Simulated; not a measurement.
# GaH3: a trial structure relaxed, part 2 of 3

Aim: relax GaH3 from this start, Cu3Au (L1_2) type (Pm-3m, No. 221), and see where it ends.

DFT PBE, scalar-relativistic, plane waves, PAW. The steps go on from the part before.

## (4) Full relaxation (candidate A)

Contents of input.yaml:

```yaml
crystal:
  lattice:
    - [3.0232697941, 0.0, 0.0]
    - [0.0, 3.0232697941, 0.0]
    - [0.0, 0.0, 3.0232697941]
  atoms:
    - { symbol: Ga, position: [0.0, 0.0, 0.0] }
    - { symbol: H, position: [0.0, 0.5, 0.5] }
    - { symbol: H, position: [0.5, 0.0, 0.5] }
    - { symbol: H, position: [0.5, 0.5, 0.0] }
basis:
  ecutwfc: 420
kpoints:
  mp_grid: { grid: [16, 16, 16] }
hamiltonian:
  xc: pbe
scf:
  occupations: { method: gaussian, width: 0.1 }
output:
  forces: true
  stress: true
  eigenvalues: true
  write_density: true
  write_potential: true
  elf: true
  volumetric_format: npy
relax:
  adjacent_minimum: "off"
  f_tol: 0.01
  max_steps: 80
  cell: { stress_tol: 0.05 }
```

Started as:

```console
$ dft run input.yaml --threads 1 --pin off --max-ram 2560MiB --backend cpu --events-out ev --progress --plain --runs-dir out
```

What it wrote:

```text
Warning: RAYON_NUM_THREADS=1 ignored (pool sized by the plan → 1); use --threads N
Engine: dft, x86_64-unknown-linux-gnu
Pseudopotentials: kind: paw
Pseudopotential: Ga, paw, valence charge 13, recommended cutoff 420 eV (normal), Ga.paw
Pseudopotential: H, paw, valence charge 1, recommended cutoff 420 eV (normal), H.paw
Functional definition: PBE
  parameter kappa = 0.804
  parameter beta = 0.06672455060314922
  exchange = pbe_x(kappa = kappa, mu = beta*pi^2/3)
  correlation = pbe_c(beta = beta)
Crystal: 4 atoms, lattice volume = 27.633 Å³
Basis set: ecut = 420 eV, 515 PW (Γ), exchange–correlation on 48×48×48 points (8 copies of the dense FFT grid, shifted against one another)
Bands: 12, of which v1, the nominal top of the filled ones, is band 8 counted from 1 (7 counted from 0)
Symmetry: 48 space group operations
Space group: Pm-3m (ITA 221), of the structure as read, at distance tolerance 3.0e-5 Å
k-points: 165 of 4096
Non-local potential: Ga, projectors of the file, l = 0: 2, l = 1: 2, l = 2: 3, l = 3: 1
Non-local potential: H, projectors of the file, l = 0: 2, l = 1: 1
PAW form: soft (Blöchl's): semilocal exchange-correlation on the pseudo side does not see the compensation charge
PAW one-centre angular grid: Ga, 590 points (default); XC on 64 Gauss nodes
PAW one-centre angular grid: H, 110 points (default); XC on 64 Gauss nodes
Initial density: superposition of atomic densities (neutral atoms: chi_scale 0, normalization atom), corrected by the library's trained network
Initial wavefunctions: pseudopotential atomic-orbital guess
Functional: x = pbe(κ = 0.804, μ = 0.2195149727645171), c = pbe(β = 0.06672455060314922)
SCF iter   1: F=—  HF=-3827.452107 eV  |F-HF|=—  |Δ(HF+E_count)|=         —  Δρ=2.89e-3  dr2=2.09e-3  ethr=1.77e-3  ⟨swp⟩=4.8  Hψ=10151  notcnv=0
preconditioner: auto → none  [metal: Δε(μ)=0.040 eV  Ē_g=16.862 eV  σ=0.100 eV  W_gap=0.22  n_scr=6 (ndim 8)  ℏωp=28.3 eV  f_vac=0.000  D(μ)=1.30/eV (n_scr^D=6)  sad-step TF]
SCF iter   2: F=—  HF=-3827.451978 eV  |F-HF|=—  |Δ(HF+E_count)|=   1.29e-4  Δρ=1.93e-3  dr2=1.04e-3  ethr=1.31e-5  ⟨swp⟩=2.0  Hψ=4258  notcnv=0
SCF iter   3: F=—  HF=-3827.452150 eV  |F-HF|=—  |Δ(HF+E_count)|=   1.71e-4  Δρ=8.34e-4  dr2=1.77e-4  ethr=6.50e-6  ⟨swp⟩=2.0  Hψ=3265  notcnv=0  defer=1
SCF iter   4: F=—  HF=-3827.452056 eV  |F-HF|=—  |Δ(HF+E_count)|=   9.41e-5  Δρ=2.23e-4  dr2=1.19e-5  ethr=1.10e-6  ⟨swp⟩=2.1  Hψ=3197  notcnv=0  defer=1
SCF iter   5: F=—  HF=-3827.452067 eV  |F-HF|=—  |Δ(HF+E_count)|=   1.14e-5  Δρ=3.68e-5  dr2=2.30e-7  ethr=7.46e-8  ⟨swp⟩=2.7  Hψ=3328  notcnv=0  defer=1
SCF iter   6: F=-3827.452067 eV  HF=-3827.452067 eV  |F-HF|=9.16e-9  |Δ(HF+E_count)|=   2.48e-7  Δρ=7.23e-6  dr2=7.30e-9  ethr=6.25e-10  ⟨swp⟩=8.9  Hψ=12722  notcnv=0
SCF 1 converged in 6 iterations: F = -3827.452067 eV  dr2 = 7.30e-9
relax step   1: F+E_penalty+E_count = -3827.45206666 eV  Δ(F+E_penalty+E_count) = +0.000e0 eV  max|allowed force component| = 8.505e-31 eV/Å  Δτ_max = 0.0000 Å  P = -0.521 GPa  Ω = 27.633 Å³  (6 SCF iters, dr2 threshold 1.00e-7 eV, accepted)
Crystal: 4 atoms, lattice volume = 27.367 Å³
Initial density: handed on by an earlier stage of this run
Initial wavefunctions: those handed on with the density
iter 1 solved again at ethr=1.19e-6 eV; its pass at ethr=3.10e-3 eV (dr2=1.90e-4 eV) is discarded
SCF iter   1: F=—  HF=-3827.452753 eV  |F-HF|=—  |Δ(HF+E_count)|=         —  Δρ=9.07e-4  dr2=1.93e-4  ethr=1.19e-6  ⟨swp⟩=2.1  Hψ=11673  notcnv=0
preconditioner: auto → none  [metal: Δε(μ)=0.010 eV  Ē_g=16.926 eV  σ=0.100 eV  W_gap=0.06  n_scr=6 (ndim 8)  ℏωp=28.4 eV  f_vac=0.000  D(μ)=1.27/eV (n_scr^D=6)]
SCF iter   2: F=—  HF=-3827.452701 eV  |F-HF|=—  |Δ(HF+E_count)|=   5.23e-5  Δρ=2.56e-4  dr2=9.52e-6  ethr=1.19e-6  ⟨swp⟩=2.1  Hψ=2870  notcnv=0
SCF iter   3: F=—  HF=-3827.452700 eV  |F-HF|=—  |Δ(HF+E_count)|=   1.23e-6  Δρ=7.93e-5  dr2=1.46e-6  ethr=5.95e-8  ⟨swp⟩=2.0  Hψ=2805  notcnv=0
SCF iter   4: F=-3827.452699 eV  HF=-3827.452699 eV  |F-HF|=3.40e-8  |Δ(HF+E_count)|=   2.92e-7  Δρ=2.73e-5  dr2=1.93e-7  ethr=2.50e-9  ⟨swp⟩=8.7  Hψ=13663  notcnv=0
SCF 2 converged in 4 iterations: F = -3827.452699 eV  dr2 = 1.93e-7
  Residual-converged pass: ⟨swp⟩=1.0  Hψ=2647  notcnv=0  max |occ|·‖R‖ = 7.1e-9 eV (tolerance 1.0e-8 eV)  dr2=1.93e-7  dr2_onsite=2.23e-8  max |Δocc| = 1.3e-9
relax step   2: F+E_penalty+E_count = -3827.45269945 eV  Δ(F+E_penalty+E_count) = -6.328e-4 eV  max|allowed force component| = 1.167e-30 eV/Å  Δτ_max = 0.0000 Å  P = +0.228 GPa  Ω = 27.367 Å³  energy of the carried Pulay correction = +3.833e-4 eV  (4 SCF iters, dr2 threshold 4.00e-7 eV, accepted)
Crystal: 4 atoms, lattice volume = 27.448 Å³
iter 1 solved again at ethr=1.08e-7 eV; its pass at ethr=3.10e-3 eV (dr2=1.73e-5 eV) is discarded
SCF iter   1: F=—  HF=-3827.452643 eV  |F-HF|=—  |Δ(HF+E_count)|=         —  Δρ=2.62e-4  dr2=1.75e-5  ethr=1.08e-7  ⟨swp⟩=2.1  Hψ=11689  notcnv=0
preconditioner: auto → none  [metal: Δε(μ)=0.037 eV  Ē_g=16.921 eV  σ=0.100 eV  W_gap=0.20  n_scr=6 (ndim 8)  ℏωp=28.4 eV  f_vac=0.000  D(μ)=1.30/eV (n_scr^D=6)]
SCF iter   2: F=—  HF=-3827.452639 eV  |F-HF|=—  |Δ(HF+E_count)|=   3.53e-6  Δρ=6.54e-5  dr2=5.79e-7  ethr=1.08e-7  ⟨swp⟩=2.2  Hψ=3013  notcnv=0
SCF iter   3: F=-3827.452639 eV  HF=-3827.452639 eV  |F-HF|=8.17e-8  |Δ(HF+E_count)|=   1.85e-7  Δρ=2.02e-5  dr2=9.19e-8  ethr=8.14e-10  ⟨swp⟩=8.5  Hψ=13383  notcnv=0
SCF 3 converged in 3 iterations: F = -3827.452639 eV  dr2 = 9.19e-8
  Residual-converged pass: ⟨swp⟩=1.0  Hψ=2642  notcnv=0  max |occ|·‖R‖ = 7.1e-9 eV (tolerance 1.0e-8 eV)  dr2=9.19e-8  dr2_onsite=7.38e-8  max |Δocc| = 6.2e-10
relax step   3: F+E_penalty+E_count = -3827.45263923 eV  Δ(F+E_penalty+E_count) = +6.022e-5 eV  max|allowed force component| = 1.926e-30 eV/Å  Δτ_max = 0.0000 Å  P = -0.003 GPa  Ω = 27.448 Å³  energy of the carried Pulay correction = +2.669e-4 eV  (3 SCF iters, dr2 threshold 1.30e-7 eV, accepted)
Initial wavefunctions: pseudopotential atomic-orbital guess (no wavefunctions were taken with the density)
iter 1 solved again at ethr=5.87e-8 eV; its pass at ethr=3.10e-3 eV (dr2=9.39e-6 eV) is discarded
SCF iter   1: F=—  HF=-3827.452357 eV  |F-HF|=—  |Δ(HF+E_count)|=         —  Δρ=3.27e-5  dr2=1.20e-7  ethr=5.87e-8  ⟨swp⟩=2.9  Hψ=15131  notcnv=0
preconditioner: auto → none  [metal: Δε(μ)=0.037 eV  Ē_g=16.919 eV  σ=0.100 eV  W_gap=0.20  n_scr=6 (ndim 8)  ℏωp=28.4 eV  f_vac=0.000  D(μ)=1.30/eV (n_scr^D=6)]
SCF iter   2: F=—  HF=-3827.452360 eV  |F-HF|=—  |Δ(HF+E_count)|=   3.12e-6  Δρ=1.98e-5  dr2=4.56e-8  ethr=7.47e-10  ⟨swp⟩=2.0  Hψ=3298  notcnv=0
SCF iter   3: F=—  HF=-3827.452360 eV  |F-HF|=—  |Δ(HF+E_count)|=   1.41e-8  Δρ=7.88e-6  dr2=5.75e-9  ethr=2.85e-10  ⟨swp⟩=2.2  Hψ=3017  notcnv=0
SCF iter   4: F=-3827.452360 eV  HF=-3827.452360 eV  |F-HF|=4.18e-11  |Δ(HF+E_count)|=   6.54e-9  Δρ=4.70e-7  dr2=2.28e-11  ethr=1.00e-12  ⟨swp⟩=4.0  Hψ=9666  notcnv=0
SCF 4 converged in 4 iterations: F = -3827.452360 eV  dr2 = 2.28e-11
relax step   4: F+E_penalty+E_count = -3827.45235969 eV  Δ(F+E_penalty+E_count) = +2.795e-4 eV  max|allowed force component| = 2.748e-31 eV/Å  Δτ_max = 0.0000 Å  P = -0.005 GPa  Ω = 27.448 Å³  stress off target by 4.57e-3 GPa  SCF on the basis re-selected at this cell (its energy is not comparable with the rows above)  (4 SCF iters)
basis re-selected at this cell: Δ(F+E_penalty+E_count) = +2.795e-4 eV, ΔP = -0.001 GPa vs the last step (what re-selecting the basis moved, of the pressure what is left beyond the Pulay correction that the steps carried, after the strain that the cell walked since its last selection, with what the two solves' SCF thresholds leave and, on support functions, any second-order correction that the steps lacked; it is no measure of the basis error at this ecutwfc). This SCF's stress stands 4.57e-3 GPa from its target on what of the cell is left free (relax.cell.stress_tol is 5.00e-2 GPa) and its largest allowed force component is 2.75e-31 eV/Å (relax.f_tol is 1.00e-2 eV/Å): within both
SCF converged after 4 iterations
Free energy (F): -3827.452360 eV
Harris-Foulkes:  -3827.452360 eV  (|F-HF|=4.18e-11)
Internal energy: -3827.445856 eV  (E = F + TS)
E sigma→0 (E₀):  -3827.449108 eV
Entropy (-TS):   -0.006503 eV (-1.626 meV/atom)
Fermi energy:    7.308774 eV
--- Per-component energies (eV) ---
  E_band       = -59.676496
  E_kinetic    = 153.175627
  E_local      = -1949.346227  (includes V_loc(G=0)·N_el)
  E_nonlocal   = 429.954320
  E_hartree    = 906.539028
  E_xc         = -94.556870
  E_vxc        = -91.078263  (∫ρ·V_xc dr)
  E_paw        = -1991.610116  (= ΣΔE_a)
  E_vpaw       = -415.456659  (= ΣTr[D̂ρ^β])
  E_aug_tail   = -0.003402  (compensation charges beyond the density's cutoff)
  E_ewald      = -1281.598215
  E_smearing   = -0.006503  (= −TS)
  E_closure    = -0.000000  (closes the sum)
  Σ components = -3827.452360   (vs F -3827.452360, Δ=0.00e0)
--- Forces (eV/Å), atoms counted from 1 ---
  atom   1  Ga    -0.00000000    -0.00000000     0.00000000
  atom   2  H      0.00000000     0.00000000    -0.00000000
  atom   3  H     -0.00000000     0.00000000    -0.00000000
  atom   4  H     -0.00000000    -0.00000000     0.00000000
  max |Σ_I F_I| component: 4.01e-31 eV/Å
--- Stress (GPa, compression-positive) ---
       -0.004571       0.000000       0.000000
        0.000000      -0.004571      -0.000000
        0.000000      -0.000000      -0.004571
  P = ⅓ Tr σ = -0.0046 GPa (-0.046 kbar)
--- Band table (eV; the first three rows and the last of 165) ---
  k-point 0: bands = ["-7.6219", "-7.6219", "-7.3395", "-7.3395", "-7.3395", "-5.2570", "8.3665", "8.3665", "12.3362", "12.3362", "12.3362", "12.9531"]
  k-point 1: bands = ["-7.6202", "-7.6149", "-7.3425", "-7.3425", "-7.3392", "-5.1933", "7.8708", "8.3943", "11.8383", "12.4021", "12.4021", "14.0371"]
  k-point 2: bands = ["-7.6153", "-7.5953", "-7.3510", "-7.3510", "-7.3385", "-5.0018", "6.6938", "8.4753", "11.6382", "12.5980", "12.5980", "15.6517"]
  k-point 164: bands = ["-7.5779", "-7.5779", "-7.5779", "-7.2586", "-7.2586", "5.4195", "5.4195", "5.4195", "7.3966", "7.7256", "7.7256", "7.7256"]
--- Relaxed structure (3 steps of the walk, 3 accepted, 1 SCFs on fresh bases) ---
  F+E_penalty+E_count = -3827.45235969 eV   max|allowed force component| = 2.748e-31 eV/Å   (the final SCF, on the basis selected at the relaxed cell)
  cell:  # Å, volume = 27.4476 Å³
    - [3.01648597394196, 3.209883240645393e-35, 3.209883240645393e-35]
    - [3.209883240645393e-35, 3.01648597394196, 0.0]
    - [3.209883240645393e-35, 0.0, 3.01648597394196]
  atoms:
    - { symbol: Ga, position: [-4.1473660185617705e-37, 3.3178928147994655e-37, 2.2292092349379685e-37] }
    - { symbol: H, position: [-1.4101044462763586e-36, 0.5, 0.5] }
    - { symbol: H, position: [0.5, -3.317892814797103e-37, 0.5] }
    - { symbol: H, position: [0.5, 0.5, -1.2960518807827365e-37] }
```

Wall time 13 s (1 thread of Intel Xeon Platinum 8488C (Sapphire Rapids), shared host); peak memory 0.4 GiB.

Step by step:

```csv
step,E - E(step 1) (eV/cell),largest force component (eV/Å),pressure (GPa),volume (Å³)
1,0.0000,0.0000,-0.52,27.63
2,-0.0006,0.0000,0.23,27.37
3,-0.0006,0.0000,0.00,27.45
4,-0.0003,0.0000,0.00,27.45
```

Step 1 is the start. Step 4 repeats the geometry before it on a plane-wave basis chosen anew for that cell, so its energy need not be comparable with the rows above.

|  | before | after | change |
| --- | --- | --- | --- |
| a (Å) | 3.023 | 3.016 | -0.2 % |
| b (Å) | 3.023 | 3.016 | -0.2 % |
| c (Å) | 3.023 | 3.016 | -0.2 % |
| volume (Å³/atom) | 6.91 | 6.86 | -0.7 % |
| shortest distance (Å) | 2.138 | 2.133 | -0.2 % |
| space group (0.01 Å) | Pm-3m | Pm-3m | same |

Forces and stress were held to the start's 48 operations: a distortion of lower symmetry was not tested.

Density in a lattice plane of the grid's cell (edges 3.02 and 3.02 Å, at 0.000 of the third edge), which holds Ga and H.

Ten even steps from ' ' (0.14 e/Å³) to '@' (52.50 e/Å³):
```
##++--..                                  ..--++
----::                                      ::--
....                                          ..
                                                
                                                
                                                
                                                
                                                
                                                
                                                
                                                
                                                
                                                
                                                
                                                
                                                
....                                          ..
----::                                      ::--
##++--..                                  ..--++
@@##++::..                              ..::++##
```
Columns run along the first of these edges and rows up along the second, over one cell in 24 and 20 even steps from the bottom left corner. Atoms in the plane (fractional): Ga at (1.00, 0.00), H at (0.50, 0.50).

ELF in the same plane.

Values, 12 rows by 12 columns:
```
0.06 0.05 0.13 0.24 0.22 0.22 0.21 0.22 0.22 0.24 0.13 0.05
0.10 0.13 0.21 0.24 0.24 0.29 0.30 0.29 0.24 0.24 0.21 0.13
0.23 0.24 0.24 0.24 0.34 0.48 0.55 0.48 0.34 0.24 0.24 0.24
0.22 0.22 0.24 0.34 0.58 0.80 0.89 0.80 0.58 0.34 0.24 0.22
0.21 0.22 0.29 0.48 0.80 0.96 0.99 0.96 0.80 0.48 0.29 0.22
0.20 0.21 0.30 0.55 0.89 0.99 1.00 0.99 0.89 0.55 0.30 0.21
0.21 0.22 0.29 0.48 0.80 0.96 0.99 0.96 0.80 0.48 0.29 0.22
0.22 0.22 0.24 0.34 0.58 0.80 0.89 0.80 0.58 0.34 0.24 0.22
0.23 0.24 0.24 0.24 0.34 0.48 0.55 0.48 0.34 0.24 0.24 0.24
0.10 0.13 0.21 0.24 0.24 0.29 0.30 0.29 0.24 0.24 0.21 0.13
0.06 0.05 0.13 0.24 0.22 0.22 0.21 0.22 0.22 0.24 0.13 0.05
0.44 0.06 0.10 0.23 0.22 0.21 0.20 0.21 0.22 0.23 0.10 0.06
```
Columns run along the first of these edges and rows up along the second, over one cell in 12 and 12 even steps from the bottom left corner. Atoms in the plane (fractional): Ga at (1.00, 0.00), H at (0.50, 0.50).

Both are smooth fields of the valence electrons: close to the nuclei they are not physical.

Maxima of ELF outside the ion cores: 1.00 at H.

## (5) Changed: mp_grid.grid [11, 11, 11], dr2_threshold 1.0e-09

Contents of input.yaml:

```yaml
crystal:
  lattice:
    - [3.0164859739, 0.0, 0.0]
    - [0.0, 3.0164859739, 0.0]
    - [0.0, 0.0, 3.0164859739]
  atoms:
    - { symbol: Ga, position: [0.0, 0.0, 0.0] }
    - { symbol: H, position: [0.0, 0.5, 0.5] }
    - { symbol: H, position: [0.5, 0.0, 0.5] }
    - { symbol: H, position: [0.5, 0.5, 0.0] }
basis:
  ecutwfc: 420
kpoints:
  mp_grid: { grid: [11, 11, 11] }
hamiltonian:
  xc: pbe
scf:
  occupations: { method: gaussian, width: 0.1 }
  convergence: { dr2_threshold: 1.0e-09 }
output:
  forces: true
  eigenvalues: true
  stress: true
```

Started as:

```console
$ dft run input.yaml --threads 1 --pin off --max-ram 2560MiB --backend cpu --events-out ev --progress --plain --runs-dir out
```

What it wrote (excerpt; [...] marks lines left out):

```text
Warning: output.stress: scf.convergence.dr2_threshold = 1e-9 eV is looser than the 4e-10 eV advised for a printed stress (1e-10 eV for each atom of the cell: 4). What an SCF threshold leaves in a stress goes as its square root, and in the free energy as the threshold itself, and one [...]
Warning: RAYON_NUM_THREADS=1 ignored (pool sized by the plan → 1); use --threads N
[...]
Pseudopotentials: kind: paw
Pseudopotential: Ga, paw, valence charge 13, recommended cutoff 420 eV (normal), Ga.paw
Pseudopotential: H, paw, valence charge 1, recommended cutoff 420 eV (normal), H.paw
[...]
--- Forces (eV/Å), atoms counted from 1 ---
  atom   1  Ga    -0.00000000    -0.00000000     0.00000000
  atom   2  H      0.00000000     0.00000000     0.00000000
  atom   3  H      0.00000000    -0.00000000     0.00000000
  atom   4  H     -0.00000000    -0.00000000     0.00000000
[...]
--- Stress (GPa, compression-positive) ---
        0.106610       0.000000       0.000000
       -0.000000       0.106610       0.000000
        0.000000       0.000000       0.106610
  P = ⅓ Tr σ = 0.1066 GPa (1.066 kbar)
--- Band table (eV; the first three rows and the last of 56) ---
  k-point 0: bands = ["-7.6137", "-7.6137", "-7.3311", "-7.3311", "-7.3311", "-5.2573", "8.3645", "8.3645", "12.3370", "12.3370", "12.3370", "12.9529"]
[...]
```

It took 1.5 s on 1 thread of Intel Xeon Platinum 8488C (Sapphire Rapids), shared host; peak memory 0.32 GiB.

```tsv
run	ending	energy change	pressure (GPa)	gap (eV)	force (eV/Å)	cycles	time
step 4	converged	0	0.0	0.00	0.00	-	13 s
variant	converged	-2.4 meV/atom	0.1	0.00	0.00	7	1.5 s
```

Changing the k-point mesh and convergence setting moves the energy by -2.4 meV/atom. The energy is not variational in the mesh, so the sign tells nothing. Of the settings changed, the mesh is the one that moves energies this far.

## (6) Stability test: the unmoved cell on a coarse mesh (candidate A)

Contents of input.yaml:

```yaml
crystal:
  lattice:
    - [0.0, 3.0164859739, 0.0]
    - [0.0, 0.0, 3.0164859739]
    - [6.0329719479, 0.0, 0.0]
  atoms:
    - { symbol: Ga, position: [0.0, 0.0, 0.5] }
    - { symbol: Ga, position: [0.0, 0.0, 0.0] }
    - { symbol: H, position: [0.5, 0.5, 0.5] }
    - { symbol: H, position: [0.5, 0.5, 1.0] }
    - { symbol: H, position: [0.0, 0.5, 0.25] }
    - { symbol: H, position: [0.0, 0.5, 0.75] }
    - { symbol: H, position: [0.5, 0.0, 0.25] }
    - { symbol: H, position: [0.5, 0.0, 0.75] }
basis:
  ecutwfc: 420
kpoints:
  mp_grid: { grid: [8, 8, 4] }
hamiltonian:
  xc: pbe
scf:
  occupations: { method: gaussian, width: 0.1 }
output:
  forces: true
  stress: true
  eigenvalues: true
```

Started as:

```console
$ dft run input.yaml --threads 1 --pin off --max-ram 2560MiB --backend cpu --events-out ev --progress --plain --runs-dir out
```

What it wrote (excerpt; [...] marks lines left out):

```text
[...]
SCF converged after 7 iterations
Free energy (F): -7654.865407 eV
[...]
E sigma→0 (E₀):  -7654.855207 eV
Entropy (-TS):   -0.020399 eV (-2.550 meV/atom)
Fermi energy:    7.276573 eV
[...]
--- Forces (eV/Å), atoms counted from 1 ---
  atom   1  Ga     0.00000000     0.00000000    -0.00000000
  atom   2  Ga     0.00000000     0.00000000    -0.00000000
  atom   3  H      0.00000000    -0.00000000    -0.00000000
[...]
  atom   6  H      0.00000000     0.00000000     0.00000000
  atom   7  H      0.00000000     0.00000000     0.00000000
  atom   8  H      0.00000000     0.00000000     0.00000000
[...]
--- Stress (GPa, compression-positive) ---
       -0.042911      -0.000000       0.000000
       -0.000000      -0.042886      -0.000000
        0.000000       0.000000      -0.042886
  P = ⅓ Tr σ = -0.0429 GPa (-0.429 kbar)
--- Band table (eV; the first three rows and the last of 45) ---
[... band rows left out ...]
[...]
```

It took 3.1 s on 1 thread of Intel Xeon Platinum 8488C (Sapphire Rapids), shared host; peak memory 0.38 GiB.

The cell is 2 times the relaxed one, so that distortions of longer period can show.

(Continued in part 3 of 3.)
